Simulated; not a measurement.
# TiAlF5: one candidate of a structure search, part 2 of 3

The task: take a trial cell of TiAlF5 to zero force and stress.

DFT PBE, scalar-relativistic, plane waves, PAW.

### 3 Rough relaxation on the coarse mesh

input.yaml reads:

```yaml
crystal:
  lattice:
    - [4.94938268, 0.0, 0.0]
    - [-2.47469134, 4.28629114, 0.0]
    - [0.0, 0.0, 4.34837355]
  atoms:
    - { symbol: Ti, position: [0.0, 0.0, 0.5], spin: 1.0 }
    - { symbol: Al, position: [0.0, 0.0, 0.0] }
    - { symbol: F, position: [0.5, 0.0, 0.0] }
    - { symbol: F, position: [0.0, 0.5, 0.0] }
    - { symbol: F, position: [0.5, 0.5, 0.0] }
    - { symbol: F, position: [0.33333333, 0.66666667, 0.0] }
    - { symbol: F, position: [0.66666667, 0.33333333, 0.0] }
basis:
  ecutwfc: 420
kpoints:
  mp_grid: { grid: [6, 6, 4] }
hamiltonian:
  xc: pbe
scf:
  occupations: { method: gaussian, width: 0.1 }
  lower_state_search: "off"
output:
  forces: true
  stress: true
  eigenvalues: true
  populations: true
magnetization:
  spin_polarized: true
relax:
  adjacent_minimum: "off"
  f_tol: 0.04
  max_steps: 70
  cell: { stress_tol: 0.4 }
```

Started as:

```bash
$ dft run input.yaml --threads 1 --pin off --max-ram 2560MiB --backend cpu --events-out ev --progress --plain --runs-dir out
```

Standard output:

```text
Warning: RAYON_NUM_THREADS=1 ignored (pool sized by the plan → 1); use --threads N
Engine: dft, aarch64-unknown-linux-gnu
Pseudopotentials: kind: paw
Pseudopotential: Ti, paw, valence charge 12, recommended cutoff 420 eV (normal), Ti.paw
Pseudopotential: Al, paw, valence charge 3, recommended cutoff 420 eV (normal), Al.paw
Pseudopotential: F, paw, valence charge 7, recommended cutoff 420 eV (normal), F.paw
Functional definition: PBE
  parameter kappa = 0.804
  parameter beta = 0.06672455060314922
  exchange = pbe_x(kappa = kappa, mu = beta*pi^2/3)
  correlation = pbe_c(beta = beta)
Crystal: 7 atoms, lattice volume = 92.249 Å³
Basis set: ecut = 420 eV, 1773 PW (Γ), exchange–correlation on 72×72×60 points (8 copies of the dense FFT grid, shifted against one another)
Bands: 33, of which v1, the nominal top of the filled ones, is band 25 counted from 1 (24 counted from 0)
Symmetry: 24 space group operations
Space group: P6/mmm (ITA 191), of the structure as read, at distance tolerance 4.5e-5 Å
Magnetic group: BNS 191.233 (UNI 1463), of the structure as read, at distance tolerance 4.5e-5 Å
k-points: 21 of 144
Non-local potential: Ti, projectors of the file, l = 0: 3, l = 1: 2, l = 2: 3, l = 3: 1
Non-local potential: Al, projectors of the file, l = 0: 2, l = 1: 2, l = 2: 1
Non-local potential: F, projectors of the file, l = 0: 2, l = 1: 2, l = 2: 1
PAW form: soft (Blöchl's): semilocal exchange-correlation on the pseudo side does not see the compensation charge
PAW one-centre angular grid: Ti, 590 points (default); XC on 64 Gauss nodes
PAW one-centre angular grid: Al, 110 points (default); XC on 64 Gauss nodes
PAW one-centre angular grid: F, 110 points (default); XC on 64 Gauss nodes
Initial density: superposition of atomic densities (chi_scale 0.1, normalization cell, long waves kept (reshape's long-wave potential 0.14 eV rms))
Starting moments: Σ|m| = 1 μB on 1 of 7 sites
Initial wavefunctions: pseudopotential atomic-orbital guess
Functional: x = pbe(κ = 0.804, μ = 0.2195149727645171), c = pbe(β = 0.06672455060314922)
SCF iter   1: F=—  HF=-7150.188334 eV  |F-HF|=—  |Δ(HF+E_count)|=         —  Δρ=3.68e-1 (↑3.27e-1 ↓3.68e-1)  dr2=8.53e2  dr2_m=6.04e-1  M=0.076 μB ∫|m|=0.105 μB  β_m=0.30  ethr=3.10e-3  ⟨swp⟩=7.0  Hψ=6658  notcnv=0
preconditioner: auto → Kerker (q_TF=auto, 2.464 Å⁻¹)  [metal: Δε(μ)=0.024 eV  Ē_g=12.589 eV  σ=0.100 eV  W_gap=0.14  n_scr=20 (ndim 8)  ℏωp=25.1 eV  f_vac=0.114  D(μ)=4.33/eV (n_scr^D=28)]
spin=Collinear: Kerker preconditioning applied to the charge; magnetization (m = ρ↑ − ρ↓) channel mixes plain (no charge-response kernel on spin).
SCF iter   2: F=—  HF=-7052.963334 eV  |F-HF|=—  |Δ(HF+E_count)|=    9.72e1  Δρ=1.05e-1 (↑1.05e-1 ↓9.43e-2)  dr2=2.29e1  dr2_m=9.13e-2  M=0.618 μB ∫|m|=0.626 μB  β_m=0.30  ethr=3.10e-3  ⟨swp⟩=5.4  Hψ=4777  notcnv=0  defer=104
SCF iter   3: F=—  HF=-7048.557811 eV  |F-HF|=—  |Δ(HF+E_count)|=    4.41e0  Δρ=6.63e-2 (↑6.63e-2 ↓6.00e-2)  dr2=1.52e1  dr2_m=3.85e-2  M=0.617 μB ∫|m|=0.631 μB  β_m=1.00  ethr=3.10e-3  ⟨swp⟩=3.9  Hψ=3212  notcnv=0  defer=81
SCF iter   4: F=—  HF=-7045.070212 eV  |F-HF|=—  |Δ(HF+E_count)|=    3.49e0  Δρ=4.27e-2 (↑4.27e-2 ↓4.16e-2)  dr2=2.77e0  dr2_m=2.07e-1  M=1.416 μB ∫|m|=1.417 μB  β_m=1.00  ethr=3.10e-3  ⟨swp⟩=4.3  Hψ=3707  notcnv=0  defer=70
SCF iter   5: F=—  HF=-7044.523112 eV  |F-HF|=—  |Δ(HF+E_count)|=   5.47e-1  Δρ=2.03e-2 (↑2.03e-2 ↓1.23e-2)  dr2=1.30e0  dr2_m=1.27e-1  M=2.157 μB ∫|m|=2.172 μB  β_m=1.00  ethr=3.10e-3  ⟨swp⟩=3.4  Hψ=3257  notcnv=0  defer=43
SCF iter   6: F=—  HF=-7044.692422 eV  |F-HF|=—  |Δ(HF+E_count)|=   1.69e-1  Δρ=2.29e-2 (↑2.22e-2 ↓2.29e-2)  dr2=1.59e0  dr2_m=1.41e-2  M=2.278 μB ∫|m|=2.306 μB  β_m=0.30  ethr=2.59e-3  ⟨swp⟩=3.0  Hψ=2092  notcnv=0  defer=50
SCF iter   7: F=—  HF=-7044.606841 eV  |F-HF|=—  |Δ(HF+E_count)|=   8.56e-2  Δρ=1.48e-2 (↑1.48e-2 ↓1.23e-2)  dr2=6.55e-1  dr2_m=2.88e-2  M=2.619 μB ∫|m|=2.638 μB  β_m=1.00  ethr=2.59e-3  ⟨swp⟩=2.4  Hψ=2127  notcnv=0  defer=56
SCF iter   8: F=—  HF=-7044.643673 eV  |F-HF|=—  |Δ(HF+E_count)|=   3.68e-2  Δρ=1.58e-2 (↑1.58e-2 ↓9.10e-3)  dr2=5.52e-1  dr2_m=5.30e-2  M=3.111 μB ∫|m|=3.134 μB  β_m=1.00  ethr=1.31e-3  ⟨swp⟩=2.3  Hψ=1785  notcnv=0  defer=56
SCF iter   9: F=—  HF=-7044.673457 eV  |F-HF|=—  |Δ(HF+E_count)|=   2.98e-2  Δρ=5.24e-3 (↑5.24e-3 ↓4.49e-3)  dr2=4.22e-2  dr2_m=1.15e-2  M=3.430 μB ∫|m|=3.430 μB  β_m=1.00  ethr=1.10e-3  ⟨swp⟩=2.3  Hψ=1726  notcnv=0  defer=53
SCF iter  10: F=—  HF=-7044.713498 eV  |F-HF|=—  |Δ(HF+E_count)|=   4.00e-2  Δρ=7.75e-3 (↑7.75e-3 ↓3.03e-3)  dr2=8.72e-2  dr2_m=1.45e-2  M=3.691 μB ∫|m|=3.699 μB  β_m=1.00  ethr=8.44e-5  ⟨swp⟩=2.1  Hψ=1892  notcnv=0  defer=50
SCF iter  11: F=—  HF=-7044.729308 eV  |F-HF|=—  |Δ(HF+E_count)|=   1.58e-2  Δρ=3.04e-3 (↑3.04e-3 ↓1.88e-3)  dr2=4.35e-3  dr2_m=2.36e-3  M=3.698 μB ∫|m|=3.705 μB  β_m=0.30  ethr=8.44e-5  ⟨swp⟩=2.6  Hψ=2275  notcnv=0  defer=47
SCF iter  12: F=—  HF=-7044.741441 eV  |F-HF|=—  |Δ(HF+E_count)|=   1.21e-2  Δρ=1.01e-3 (↑9.38e-4 ↓1.01e-3)  dr2=2.25e-3  dr2_m=4.26e-4  M=3.723 μB ∫|m|=3.729 μB  β_m=1.00  ethr=8.69e-6  ⟨swp⟩=2.0  Hψ=2574  notcnv=0  defer=47
SCF iter  13: F=—  HF=-7044.749665 eV  |F-HF|=—  |Δ(HF+E_count)|=   8.22e-3  Δρ=1.68e-3 (↑1.68e-3 ↓7.26e-4)  dr2=5.19e-3  dr2_m=4.68e-4  M=3.716 μB ∫|m|=3.719 μB  β_m=0.30  ethr=4.51e-6  ⟨swp⟩=2.1  Hψ=2027  notcnv=0  defer=47
SCF iter  14: F=—  HF=-7044.752787 eV  |F-HF|=—  |Δ(HF+E_count)|=   3.12e-3  Δρ=5.50e-4 (↑5.50e-4 ↓3.18e-4)  dr2=4.35e-4  dr2_m=1.13e-4  M=3.740 μB ∫|m|=3.745 μB  β_m=1.00  ethr=4.51e-6  ⟨swp⟩=1.5  Hψ=1417  notcnv=0  defer=47
SCF iter  15: F=—  HF=-7044.754307 eV  |F-HF|=—  |Δ(HF+E_count)|=   1.52e-3  Δρ=1.88e-4 (↑1.88e-4 ↓1.85e-4)  dr2=1.04e-4  dr2_m=7.40e-6  M=3.744 μB ∫|m|=3.748 μB  β_m=0.30  ethr=8.70e-7  ⟨swp⟩=2.1  Hψ=1929  notcnv=0  defer=47
Mixer restart at iter 15: flushing history
spin-set hold released at iteration 15 (site moments' squared step at or under half its running peak, from the soft ceiling on): the magnetisation degrees of freedom join the quasi-Newton model from the next iteration; the mixer history was flushed
SCF iter  16: F=—  HF=-7044.755298 eV  |F-HF|=—  |Δ(HF+E_count)|=   9.91e-4  Δρ=1.77e-4 (↑1.77e-4 ↓1.52e-4)  dr2=7.76e-5  dr2_m=1.08e-5  M=3.746 μB ∫|m|=3.750 μB  β_m=0.65  ethr=2.08e-7  ⟨swp⟩=2.0  Hψ=2324  notcnv=0  defer=47
SCF iter  17: F=—  HF=-7044.756323 eV  |F-HF|=—  |Δ(HF+E_count)|=   1.03e-3  Δρ=1.15e-4 (↑1.15e-4 ↓8.28e-5)  dr2=1.47e-5  dr2_m=5.46e-6  M=3.751 μB ∫|m|=3.754 μB  β_m=0.82  ethr=1.55e-7  ⟨swp⟩=2.4  Hψ=2457  notcnv=0  defer=47
SCF iter  18: F=—  HF=-7044.756429 eV  |F-HF|=—  |Δ(HF+E_count)|=   1.05e-4  Δρ=2.68e-4 (↑2.68e-4 ↓1.51e-4)  dr2=1.90e-4  dr2_m=1.17e-5  M=3.756 μB ∫|m|=3.759 μB  β_m=0.82  ethr=2.93e-8  ⟨swp⟩=2.1  Hψ=2433  notcnv=0  defer=47
SCF iter  19: F=—  HF=-7044.756420 eV  |F-HF|=—  |Δ(HF+E_count)|=   8.92e-6  Δρ=8.12e-5 (↑8.12e-5 ↓2.40e-5)  dr2=9.01e-6  dr2_m=1.20e-6  M=3.752 μB ∫|m|=3.755 μB  β_m=0.91  ethr=2.93e-8  ⟨swp⟩=2.5  Hψ=2252  notcnv=0  defer=47
SCF iter  20: F=—  HF=-7044.756420 eV  |F-HF|=—  |Δ(HF+E_count)|=   3.48e-8  Δρ=3.73e-5 (↑3.73e-5 ↓2.63e-5)  dr2=1.97e-6  dr2_m=2.29e-7  M=3.754 μB ∫|m|=3.756 μB  β_m=0.82  ethr=1.80e-8  ⟨swp⟩=2.3  Hψ=1829  notcnv=0  defer=47
SCF iter  21: F=—  HF=-7044.756419 eV  |F-HF|=—  |Δ(HF+E_count)|=   3.45e-7  Δρ=1.63e-5 (↑1.63e-5 ↓9.63e-6)  dr2=2.00e-7  dr2_m=1.10e-7  M=3.754 μB ∫|m|=3.756 μB  β_m=0.91  ethr=3.93e-9  ⟨swp⟩=2.0  Hψ=1944  notcnv=0  defer=47
SCF iter  22: F=—  HF=-7044.756419 eV  |F-HF|=—  |Δ(HF+E_count)|=   3.27e-8  Δρ=8.24e-6 (↑8.24e-6 ↓7.95e-6)  dr2=1.45e-7  dr2_m=2.99e-8  M=3.755 μB ∫|m|=3.757 μB  β_m=0.96  ethr=2.00e-10  ⟨swp⟩=8.6  Hψ=5672  notcnv=0
SCF iter  23: F=—  HF=-7044.756419 eV  |F-HF|=—  |Δ(HF+E_count)|=   3.12e-8  Δρ=8.24e-6 (↑8.24e-6 ↓2.54e-6)  dr2=1.06e-7  dr2_m=1.65e-8  M=3.755 μB ∫|m|=3.757 μB  β_m=0.83  ethr=2.90e-10  ⟨swp⟩=2.0  Hψ=2321  notcnv=0
SCF iter  24: F=—  HF=-7044.756419 eV  |F-HF|=—  |Δ(HF+E_count)|=  6.21e-10  Δρ=8.08e-6 (↑8.08e-6 ↓1.71e-6)  dr2=1.36e-7  dr2_m=9.44e-9  M=3.755 μB ∫|m|=3.757 μB  β_m=0.92  ethr=2.00e-10  ⟨swp⟩=3.5  Hψ=3746  notcnv=0
SCF iter  25: F=-7044.756419 eV  HF=-7044.756419 eV  |F-HF|=2.61e-9  |Δ(HF+E_count)|=   4.88e-9  Δρ=1.33e-6 (↑1.33e-6 ↓2.24e-7)  dr2=2.85e-9  dr2_m=3.36e-10  M=3.755 μB ∫|m|=3.757 μB  ethr=2.00e-10  ⟨swp⟩=2.3  Hψ=3580  notcnv=0
SCF 1 converged in 25 iterations: F = -7044.756419 eV  dr2 = 2.85e-9
relax step   1: F+E_penalty+E_count = -7044.75641945 eV  Δ(F+E_penalty+E_count) = +0.000e0 eV  max|allowed force component| = 3.172e-17 eV/Å  Δτ_max = 0.0000 Å  P = +96.808 GPa  Ω = 92.249 Å³  (25 SCF iters, dr2 threshold 1.00e-7 eV, accepted)
[... from here on, the SCF cycles and remarks between the steps are left out ...]
relax step   2: F+E_penalty+E_count = -7050.97878051 eV  Δ(F+E_penalty+E_count) = -6.222e0 eV  max|allowed force component| = 2.035e-16 eV/Å  Δτ_max = 0.0000 Å  P = +63.082 GPa  Ω = 103.619 Å³  energy of the carried Pulay correction = -4.319e-2 eV  (13 SCF iters, dr2 threshold 7.00e-7 eV, accepted)
relax step   3: F+E_penalty+E_count = -7055.15513321 eV  Δ(F+E_penalty+E_count) = -4.176e0 eV  max|allowed force component| = 2.035e-16 eV/Å  Δτ_max = 0.0000 Å  P = +37.215 GPa  Ω = 116.181 Å³  energy of the carried Pulay correction = -8.553e-2 eV  (14 SCF iters, dr2 threshold 7.00e-7 eV, accepted)
relax step   4: F+E_penalty+E_count = -7057.54331790 eV  Δ(F+E_penalty+E_count) = -2.388e0 eV  max|allowed force component| = 6.344e-17 eV/Å  Δτ_max = 0.0000 Å  P = +16.043 GPa  Ω = 129.945 Å³  energy of the carried Pulay correction = -1.265e-1 eV  (15 SCF iters, dr2 threshold 7.00e-7 eV, accepted)
relax step   5: F+E_penalty+E_count = -7058.17119599 eV  Δ(F+E_penalty+E_count) = -6.279e-1 eV  max|allowed force component| = 5.367e-17 eV/Å  Δτ_max = 0.0000 Å  P = -0.239 GPa  Ω = 142.662 Å³  energy of the carried Pulay correction = -1.601e-1 eV  (19 SCF iters, dr2 threshold 7.00e-7 eV, accepted)
relax step   6: F+E_penalty+E_count = -7058.17337394 eV  Δ(F+E_penalty+E_count) = -2.178e-3 eV  max|allowed force component| = 5.551e-17 eV/Å  Δτ_max = 0.0000 Å  P = -0.020 GPa  Ω = 142.373 Å³  energy of the carried Pulay correction = -1.591e-1 eV  (10 SCF iters, dr2 threshold 7.00e-7 eV, accepted)
relax step   7: F+E_penalty+E_count = -7060.38471471 eV  Δ(F+E_penalty+E_count) = -2.211e0 eV  max|allowed force component| = 7.401e-17 eV/Å  Δτ_max = 0.0000 Å  P = +17.154 GPa  Ω = 142.373 Å³  stress off target by 1.96e1 GPa  SCF on the basis re-selected at this cell (its energy is not comparable with the rows above)  (14 SCF iters)
relax step   8: F+E_penalty+E_count = -7061.69667779 eV  Δ(F+E_penalty+E_count) = -1.312e0 eV  max|allowed force component| = 3.701e-17 eV/Å  Δτ_max = 0.0000 Å  P = +8.517 GPa  Ω = 159.877 Å³  energy of the carried Pulay correction = -8.208e-2 eV  (24 SCF iters, dr2 threshold 7.00e-7 eV, accepted)
relax step   9: F+E_penalty+E_count = -7062.13651211 eV  Δ(F+E_penalty+E_count) = -4.398e-1 eV  max|allowed force component| = 4.626e-17 eV/Å  Δτ_max = 0.0000 Å  P = +0.719 GPa  Ω = 179.847 Å³  energy of the carried Pulay correction = -1.952e-1 eV  (18 SCF iters, dr2 threshold 7.00e-7 eV, accepted)
relax step  10: F+E_penalty+E_count = -7062.13138771 eV  Δ(F+E_penalty+E_count) = +5.124e-3 eV  max|allowed force component| = 1.850e-17 eV/Å  Δτ_max = 0.0000 Å  P = +0.003 GPa  Ω = 181.869 Å³  energy of the carried Pulay correction = -2.053e-1 eV  (13 SCF iters, dr2 threshold 7.00e-7 eV, accepted)
relax step  11: F+E_penalty+E_count = -7062.58971371 eV  Δ(F+E_penalty+E_count) = -4.583e-1 eV  max|allowed force component| = 3.701e-17 eV/Å  Δτ_max = 0.0000 Å  P = +3.169 GPa  Ω = 181.869 Å³  stress off target by 3.17e0 GPa  SCF on the basis re-selected at this cell (its energy is not comparable with the rows above)  (15 SCF iters)
relax step  12: F+E_penalty+E_count = -7062.70408105 eV  Δ(F+E_penalty+E_count) = -1.144e-1 eV  max|allowed force component| = 5.551e-17 eV/Å  Δτ_max = 0.0000 Å  P = +1.438 GPa  Ω = 192.168 Å³  energy of the carried Pulay correction = -3.029e-2 eV  (17 SCF iters, dr2 threshold 7.00e-7 eV, accepted)
relax step  13: F+E_penalty+E_count = -7062.70729334 eV  Δ(F+E_penalty+E_count) = -3.212e-3 eV  max|allowed force component| = 2.313e-17 eV/Å  Δτ_max = 0.0000 Å  P = +0.157 GPa  Ω = 201.213 Å³  energy of the carried Pulay correction = -7.039e-2 eV  (13 SCF iters, dr2 threshold 7.00e-7 eV, accepted)
relax step  14: F+E_penalty+E_count = -7062.79008265 eV  Δ(F+E_penalty+E_count) = -8.279e-2 eV  max|allowed force component| = 2.247e-17 eV/Å  Δτ_max = 0.0000 Å  P = +0.383 GPa  Ω = 201.213 Å³  stress off target by 4.06e-1 GPa  SCF on the basis re-selected at this cell (its energy is not comparable with the rows above)  (10 SCF iters)
relax step  15: F+E_penalty+E_count = -7062.78774576 eV  Δ(F+E_penalty+E_count) = +2.337e-3 eV  max|allowed force component| = 3.701e-17 eV/Å  Δτ_max = 0.0000 Å  P = +0.060 GPa  Ω = 204.081 Å³  energy of the carried Pulay correction = -6.329e-3 eV  (13 SCF iters, dr2 threshold 4.11e-7 eV, accepted)
relax step  16: F+E_penalty+E_count = -7062.79420899 eV  Δ(F+E_penalty+E_count) = -6.463e-3 eV  max|allowed force component| = 4.626e-17 eV/Å  Δτ_max = 0.0000 Å  P = +0.077 GPa  Ω = 204.081 Å³  stress off target by 1.22e-1 GPa  SCF on the basis re-selected at this cell (its energy is not comparable with the rows above)  (9 SCF iters)
basis re-selected at this cell: Δ(F+E_penalty+E_count) = -6.463e-3 eV, ΔP = +0.017 GPa vs the last step (what re-selecting the basis moved, of the pressure what is left beyond the Pulay correction that the steps carried, after the strain that the cell walked since its last selection, with what the two solves' SCF thresholds leave and, on support functions, any second-order correction that the steps lacked; it is no measure of the basis error at this ecutwfc). The dense FFT grid was sized anew with the basis: this SCF ran on 45×45×40 points, the steps before it on 45×45×36, so part of this shift can come from that change (see relax.cell in the input reference). This SCF's stress stands 1.22e-1 GPa from its target on what of the cell is left free (relax.cell.stress_tol is 4.00e-1 GPa) and its largest allowed force component is 4.63e-17 eV/Å (relax.f_tol is 4.00e-2 eV/Å): within both
SCF converged after 9 iterations
Magnetization: 2.4266 μB (26.2133 up, 23.7867 down)
Absolute magnetization: 3.1740 μB (∫|ρ↑−ρ↓|, with the PAW one-centre terms)
Spin contamination: 0.3851 ħ² per cell (⟨S²⟩ above its minimum at these occupations)
Per-site moments (μB) at R_I (Å): [(1.8673650027537079, 1.1162529124799387), (0.128732112923809, 1.1162529124799387), (-0.06338424788599455, 0.785751941116455), (-0.0633842478859946, 0.7857519411164551), (-0.0633842478859947, 0.7857519411164551), (-0.08273087486811072, 0.7857519411164551), (-0.08273087486811072, 0.785751941116455)]
Free energy (F): -7062.794209 eV
Harris-Foulkes:  -7062.794209 eV  (|F-HF|=2.64e-9)
Internal energy: -7062.740480 eV  (E = F + TS)
E sigma→0 (E₀):  -7062.767344 eV
Entropy (-TS):   -0.053729 eV (-7.676 meV/atom)
Fermi energy:    -0.601922 eV
--- Per-component energies (eV) ---
  E_band       = -650.226851
  E_kinetic    = 1299.731509
  E_local      = -6169.620989  (includes V_loc(G=0)·N_el)
  E_nonlocal   = 394.190476
  E_hartree    = 2485.619041
  E_xc         = -523.774099
  E_vxc        = -645.237206  (∫ρ·V_xc dr)
  E_paw        = -2513.399678  (= ΣΔE_a)
  E_vpaw       = -500.539546  (= ΣTr[D̂ρ^β])
  E_aug_tail   = 0.010019  (compensation charges beyond the density's cutoff)
  E_ewald      = -2035.496759
  E_smearing   = -0.053729  (= −TS)
  E_closure    = 0.000000  (closes the sum)
  Σ components = -7062.794209   (vs F -7062.794209, Δ=0.00e0)
--- Forces (eV/Å), atoms counted from 1 ---
  atom   1  Ti    -0.00000000     0.00000000     0.00000000
  atom   2  Al     0.00000000     0.00000000     0.00000000
  atom   3  F      0.00000000    -0.00000000    -0.00000000
  atom   4  F      0.00000000     0.00000000     0.00000000
  atom   5  F     -0.00000000    -0.00000000     0.00000000
  atom   6  F      0.00000000     0.00000000    -0.00000000
  atom   7  F     -0.00000000    -0.00000000     0.00000000
  max |Σ_I F_I| component: 2.51e-29 eV/Å
--- Stress (GPa, compression-positive) ---
        0.054401       0.000000       0.000000
        0.000000       0.054401       0.000000
        0.000000       0.000000       0.121930
  P = ⅓ Tr σ = 0.0769 GPa (0.769 kbar)
--- Band table (eV; the first three rows and the last of 42) ---
  k-point 0 ↑: bands = ["-58.5752", "-35.0555", "-35.0555", "-34.5840", "-23.6279", "-22.4308", "-21.9487", "-21.9487", "-20.3461", "-6.3372", "-6.3372", "-5.2674", "-4.4167", "-3.4819", "-3.4819", "-3.3366", "-3.2890", "-3.2890", "-3.0324", "-3.0324", "-3.0275", "-2.7766", "-1.9096", "-1.0424", "-1.0424", "-0.5573", "-0.5573", "-0.1200", "-0.0621", "0.2347", "0.2347", "1.5731", "1.5731"]
[... 3 lines left out ...]
--- Relaxed structure (12 steps of the walk, 12 accepted, 4 SCFs on fresh bases) ---
  F+E_penalty+E_count = -7062.79420899 eV   max|allowed force component| = 4.626e-17 eV/Å   (the final SCF, on the basis selected at the relaxed cell)
  cell:  # Å, volume = 204.0815 Å³
    - [6.598605014107001, -1.2095176130741156e-32, -1.4097121162555327e-33]
    - [-3.2993025070535005, 5.714559571756038, 8.114303438069569e-34]
    - [-1.2385291805927083e-33, 1.0811790196912182e-34, 5.412135333236067]
  atoms:
    - { symbol: Ti, position: [-1.658830909784997e-34, -3.4120478632594526e-34, 0.49999999999999994] }
    - { symbol: Al, position: [1.4577633468674204e-34, 1.2403191821176333e-34, 0.0] }
    - { symbol: F, position: [0.5, 1.3432890764821167e-34, 0.0] }
    - { symbol: F, position: [-2.7755575615628914e-17, 0.49999999999999994, 0.0] }
    - { symbol: F, position: [0.5, 0.49999999999999994, 0.0] }
    - { symbol: F, position: [0.33333333333333326, 0.6666666666666665, 0.0] }
    - { symbol: F, position: [0.6666666666666666, 0.33333333333333326, 0.0] }
--- Löwdin populations: 7 sites ---
  site symbol       q [e]    m [muB]
     0     Ti     11.0025     2.3749
     1     Al      2.6657     0.3779
     2      F      7.3000    -0.0651
     3      F      7.3000    -0.0651
     4      F      7.3000    -0.0651
     5      F      7.1498    -0.0844
     6      F      7.1498    -0.0844
  spilling = 0.002645 (of n_electrons = 50.000000)
```

Wall time 4.5 min (1 thread of Arm Neoverse V2, shared host); peak memory 0.58 GiB.

The steps of the relaxation:

| step | energy from step 1 (eV/cell) | largest force component (eV/Å) | pressure (GPa) | volume (Å³) |
| --- | --- | --- | --- | --- |
| 1 | 0.0000 | 0.0000 | 96.81 | 92.25 |
| 2 | -6.2224 | 0.0000 | 63.08 | 103.62 |
| 3 | -10.3987 | 0.0000 | 37.22 | 116.18 |
| 4 | -12.7869 | 0.0000 | 16.04 | 129.94 |
| 5 | -13.4148 | 0.0000 | -0.24 | 142.66 |
| 6 | -13.4170 | 0.0000 | -0.02 | 142.37 |
| 7 | -15.6283 | 0.0000 | 17.15 | 142.37 |
| 8 | -16.9403 | 0.0000 | 8.52 | 159.88 |
| 9 | -17.3801 | 0.0000 | 0.72 | 179.85 |
| 10 | -17.3750 | 0.0000 | 0.00 | 181.87 |
| 11 | -17.8333 | 0.0000 | 3.17 | 181.87 |
| 12 | -17.9477 | 0.0000 | 1.44 | 192.17 |
| 13 | -17.9509 | 0.0000 | 0.16 | 201.21 |
| 14 | -18.0337 | 0.0000 | 0.38 | 201.21 |
| 15 | -18.0313 | 0.0000 | 0.06 | 204.08 |
| 16 | -18.0378 | 0.0000 | 0.08 | 204.08 |

Step 1 is the start. Steps 7, 11, 14, 16 each repeat the geometry before them on a plane-wave basis chosen anew, so the energy can jump there without any move. The walk judges its steps with a correction for the finite basis (Pulay term) that this column leaves out, so accepted steps can climb here and lower ones be refused.

|  | before | after | change |
| --- | --- | --- | --- |
| a (Å) | 4.949 | 6.599 | +33.3 % |
| b (Å) | 4.949 | 6.599 | +33.3 % |
| c (Å) | 4.348 | 5.412 | +24.5 % |
| volume (Å³/atom) | 13.18 | 29.15 | +121.2 % |
| shortest distance (Å) | 1.429 | 1.905 | +33.3 % |
| space group (0.01 Å) | P6/mmm | P6/mmm | same |


The run keeps the 24 symmetry operations of the start, so it could not have lowered the symmetry.

Site by site:

| atom | moment in the atom's sphere (μB) | Löwdin electrons |
| --- | --- | --- |
| Ti1 | 1.87 | 11.00 |
| Al2 | 0.13 | 2.67 |
| F3 | -0.06 | 7.30 |
| F4 | -0.06 | 7.30 |
| F5 | -0.06 | 7.30 |
| F6 | -0.08 | 7.15 |
| F7 | -0.08 | 7.15 |

[end of part 2 of 3]
